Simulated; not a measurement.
# C3H7BS: molecular dynamics, part 2 of 2

Purpose: to follow the molecule's vibrations and see whether its bonds hold. The start is relaxed first. Runs: 40 steps of 2 fs at constant energy, with velocities drawn for 700 K; 250 steps of 0.25 fs at constant energy, with velocities drawn for 1000 K. SMILES of the start: SC1CBC1.

RKS PBE0/STO-3G.

## Step 9: The trajectory

One step in 10; energies are changes from step 0:

| time (fs) | T (K) | potential energy change (meV/atom) | total energy change (meV/atom) |
| --- | --- | --- | --- |
| 0.0 | 1000 | 0.0 | 0.00 |
| 2.5 | 595 | 43.7 | 0.14 |
| 5.0 | 449 | 59.4 | 0.07 |
| 7.5 | 203 | 86.0 | 0.17 |
| 10.0 | 557 | 47.8 | 0.03 |
| 12.5 | 555 | 48.0 | 0.12 |
| 15.0 | 663 | 36.3 | 0.06 |
| 17.5 | 484 | 55.7 | 0.12 |
| 20.0 | 442 | 60.2 | 0.07 |
| 22.5 | 339 | 71.3 | 0.12 |
| 25.0 | 440 | 60.4 | 0.08 |
| 27.5 | 444 | 60.0 | 0.12 |
| 30.0 | 485 | 55.5 | 0.07 |
| 32.5 | 413 | 63.4 | 0.12 |
| 35.0 | 538 | 49.8 | 0.07 |
| 37.5 | 492 | 54.8 | 0.13 |
| 40.0 | 500 | 53.9 | 0.05 |
| 42.5 | 293 | 76.3 | 0.14 |
| 45.0 | 462 | 58.0 | 0.07 |
| 47.5 | 486 | 55.5 | 0.15 |
| 50.0 | 741 | 27.9 | 0.03 |
| 52.5 | 526 | 51.2 | 0.14 |
| 55.0 | 630 | 39.9 | 0.04 |
| 57.5 | 378 | 67.2 | 0.17 |
| 60.0 | 587 | 44.5 | 0.03 |
| 62.5 | 457 | 58.7 | 0.15 |

time (fs), T (K) and a bar:
```
      0.0       1000 ##############################
      2.8        555 #############
      5.5        430 ########
      8.2        227 
     10.8        622 ###############
     13.5        553 #############
     16.2        649 ################
     19.0        416 #######
     21.8        382 ######
     24.5        398 #######
     27.2        450 #########
     30.0        485 ##########
     32.5        413 #######
     35.2        549 ############
     38.0        495 ##########
     40.8        421 ########
     43.5        337 ####
     46.2        483 ##########
     49.0        674 #################
     51.8        575 #############
     54.2        606 ###############
     57.0        418 #######
     59.8        575 #############
     62.5        457 #########
```

## Step 10: Positions and forces

Extended XYZ, with forces in eV/Å:

```xyz
12
time_fs=7.8 T=197 dE=1.0402
S    -1.587    0.136    1.682    1.619   -1.063   -0.831
C     0.019   -0.028    0.666   -2.994    2.294    0.815
C     0.215   -1.285   -0.145    0.518   -0.553   -1.449
B     0.700   -0.287   -1.344   -0.716   -0.139    3.504
C     0.049    0.960   -0.558    1.776   -3.343    0.200
H    -1.248    1.311    2.220    0.239    0.613    0.217
H     0.918    0.325    1.144    0.693   -0.849    1.689
H    -0.706   -1.742   -0.543   -0.525    0.246    0.512
H     0.745   -2.100    0.390    0.344    0.335   -0.839
H     1.463   -0.493   -2.130    1.287   -0.001   -1.958
H    -0.932    1.129   -0.799   -3.392    0.807   -1.423
H     0.506    1.868   -0.274    1.152    1.652   -0.437
12
time_fs=15.5 T=682 dE=0.4115
S    -1.581    0.160    1.675    0.823   -0.201    0.012
C    -0.007   -0.016    0.699   -0.175   -1.250    1.372
C     0.255   -1.322   -0.201   -0.849    1.086    0.264
B     0.724   -0.285   -1.308    0.297    0.216   -0.877
C    -0.006    0.926   -0.535    1.618   -0.030   -0.786
H    -1.154    1.341    2.222   -0.207   -0.394   -0.171
H     0.854   -0.017    1.421   -0.412    1.096   -0.722
H    -0.765   -1.680   -0.429    0.374   -0.580   -0.300
H     0.915   -2.127    0.192   -0.548    0.412   -0.165
H     1.490   -0.362   -2.272   -0.977    0.160    1.358
H    -1.028    1.152   -0.869   -0.077   -0.331    0.006
H     0.499    1.902   -0.439    0.134   -0.187    0.009
12
time_fs=23.5 T=332 dE=0.8649
S    -1.565    0.174    1.667   -1.429   -0.096    1.127
C    -0.058   -0.041    0.767    2.743   -0.409   -1.154
C     0.253   -1.308   -0.252   -0.903   -0.785    2.123
B     0.723   -0.269   -1.260    0.230    0.948   -3.000
C     0.001    0.884   -0.542   -0.610    2.042   -0.813
H    -1.102    1.342    2.217   -0.303   -0.418   -0.143
H     0.785    0.076    1.543   -0.701    0.061   -1.768
H    -0.691   -1.852   -0.453    0.190    0.374   -0.360
H     0.980   -2.092   -0.001    0.044    0.087    0.785
H     1.421   -0.176   -2.260   -0.543   -0.624    1.357
H    -1.092    1.021   -0.959    2.365   -0.207    0.989
H     0.554    1.877   -0.623   -1.082   -0.973    0.858
12
time_fs=31.2 T=442 dE=0.7229
S    -1.571    0.180    1.673   -0.351   -1.238    0.281
C    -0.043   -0.084    0.743    0.116    1.942   -1.972
C     0.226   -1.310   -0.219    0.540    0.362   -0.353
B     0.700   -0.226   -1.291    0.499   -2.007    0.787
C     0.042    0.872   -0.547   -3.265    2.730    0.878
H    -1.129    1.314    2.224    0.225    0.586    0.249
H     0.865    0.271    1.268   -0.159   -1.236    0.706
H    -0.601   -1.913   -0.632   -0.369    0.232    0.794
H     0.993   -1.982    0.159    0.224   -0.485    0.056
H     1.461   -0.262   -2.112    1.138   -0.154   -1.565
H    -1.054    0.899   -0.932    1.808    0.307    0.448
H     0.416    1.926   -0.417   -0.407   -1.039   -0.308
12
time_fs=39.0 T=529 dE=0.6102
S    -1.581    0.172    1.688    1.105   -0.805   -0.468
C    -0.021   -0.054    0.645   -2.083    0.048    2.437
C     0.228   -1.315   -0.189   -0.428    0.437   -1.755
B     0.742   -0.264   -1.337   -0.304   -0.080    2.256
C     0.012    0.925   -0.510    1.909   -1.412   -1.427
H    -1.145    1.332    2.236    0.093    0.039   -0.051
H     0.868   -0.031    1.267    0.366    0.947    0.688
H    -0.688   -1.863   -0.467    0.186   -0.047    0.070
H     0.954   -1.975    0.292    0.040   -0.429   -0.320
H     1.546   -0.402   -2.162    0.177    0.201   -0.590
H    -0.957    0.963   -0.934   -1.995    0.088   -0.607
H     0.288    1.935   -0.287    0.933    1.013   -0.234
12
time_fs=47.0 T=472 dE=0.6842
S    -1.573    0.150    1.697    0.267    0.162   -0.026
C    -0.057   -0.012    0.665   -0.533   -0.497    0.661
C     0.222   -1.307   -0.217   -0.363    0.169    1.238
B     0.789   -0.314   -1.307   -0.938    1.473   -1.130
C     0.002    0.971   -0.549    3.554   -3.816   -0.170
H    -1.129    1.349    2.212   -0.310   -0.621   -0.215
H     0.747    0.046    1.391    0.977    0.721    0.007
H    -0.738   -1.828   -0.307   -0.170    0.029   -1.107
H     0.881   -2.081    0.220    0.147    0.491   -0.001
H     1.532   -0.428   -2.306   -0.960    0.198    1.787
H    -0.969    1.067   -0.912   -2.488    0.297   -1.169
H     0.429    1.929   -0.393    0.818    1.394    0.126
12
time_fs=54.8 T=628 dE=0.4815
S    -1.565    0.123    1.702   -0.925   -0.222    0.480
C    -0.087    0.011    0.738    1.660    0.975   -3.261
C     0.191   -1.284   -0.209    0.721    0.363    1.318
B     0.749   -0.293   -1.266    0.057   -0.163   -1.174
C     0.064    0.933   -0.633   -1.629    0.876    1.006
H    -1.182    1.317    2.197   -0.184    0.225    0.242
H     0.779    0.414    1.307    0.020   -1.374    0.235
H    -0.739   -1.736   -0.616    0.161    0.059    0.641
H     0.892   -2.057    0.174   -0.709    0.114    0.003
H     1.493   -0.410   -2.173    0.017   -0.016    0.239
H    -0.977    1.191   -1.004    1.266   -0.377    0.073
H     0.649    1.880   -0.566   -0.455   -0.459    0.199
12
time_fs=62.5 T=457 dE=0.7042
S    -1.568    0.094    1.715    0.117   -0.428   -0.431
C    -0.062    0.068    0.683    0.757   -0.004    0.592
C     0.176   -1.234   -0.152    0.095   -0.739   -1.042
B     0.711   -0.289   -1.270    0.561   -2.090    0.975
C     0.091    0.909   -0.659   -1.939    4.690   -0.212
H    -1.340    1.300    2.256    0.190    0.461    0.139
H     0.889    0.225    1.314   -1.512    0.000   -0.826
H    -0.728   -1.613   -0.669   -0.469   -0.009    0.829
H     0.734   -2.102    0.232   -0.125    0.326    0.193
H     1.507   -0.405   -2.023    1.643   -0.361   -2.132
H    -0.881    1.273   -1.226    1.897   -0.837    1.766
H     0.797    1.810   -0.621   -1.214   -1.008    0.148
```

Reading of run 2. The temperature starts at 1000 K and averages 503 K in the second half, where it ranges from 293 to 741 K. About half is expected from a start at a minimum: kinetic energy passes into potential energy until both shares match. The total energy strays from its start by at most 0.18 meV/atom, 0.3 % of the mean kinetic energy, so a step of 0.25 fs is short enough over this time. The bonds all hold.

## Step 11: Outcome

This closing draws on all 2 parts.

```
                                 quantity                                    value
                  relaxation of the start                 12 moves, 0.925 eV lower
                            run 1: length                         40 steps of 2 fs
  run 1: temperature, first and last step                            700 and 213 K
          run 1: temperature, second half            mean 355 K, from 198 to 481 K
     run 1: potential energy, second half  +41 meV/atom from this run's first step
run 1: largest change of the total energy                            8.52 meV/atom
            run 1: bonds formed or broken                                        0
                            run 2: length                     250 steps of 0.25 fs
  run 2: temperature, first and last step                           1000 and 457 K
          run 2: temperature, second half            mean 503 K, from 293 to 741 K
     run 2: potential energy, second half  +54 meV/atom from this run's first step
run 2: largest change of the total energy                            0.18 meV/atom
            run 2: bonds formed or broken                                        0
```

**Reading.** Mean temperatures of the second halves: 355 K, 503 K. No bond formed or broke in any run. Averages from a run of 62 fs with 12 atoms are rough. The nuclei move classically, without zero-point motion, which matters most for hydrogen. The basis is very small, so the numbers are rough.

Wall time of the runs with 12 atoms in the input: PBE0/STO-3G relaxation, 24 s; PBE0/STO-3G dynamics (2 runs), 58 s to 5.9 min each. They ran on one thread of Arm Neoverse V2. Launch command: `dft run input.yaml --threads 1 --pin off --max-ram 2048MiB --backend cpu --events-out ev --progress --plain --runs-dir out`. Each time covers all that its run computed. The hosts were shared, so the times are rough. The program was a development build.
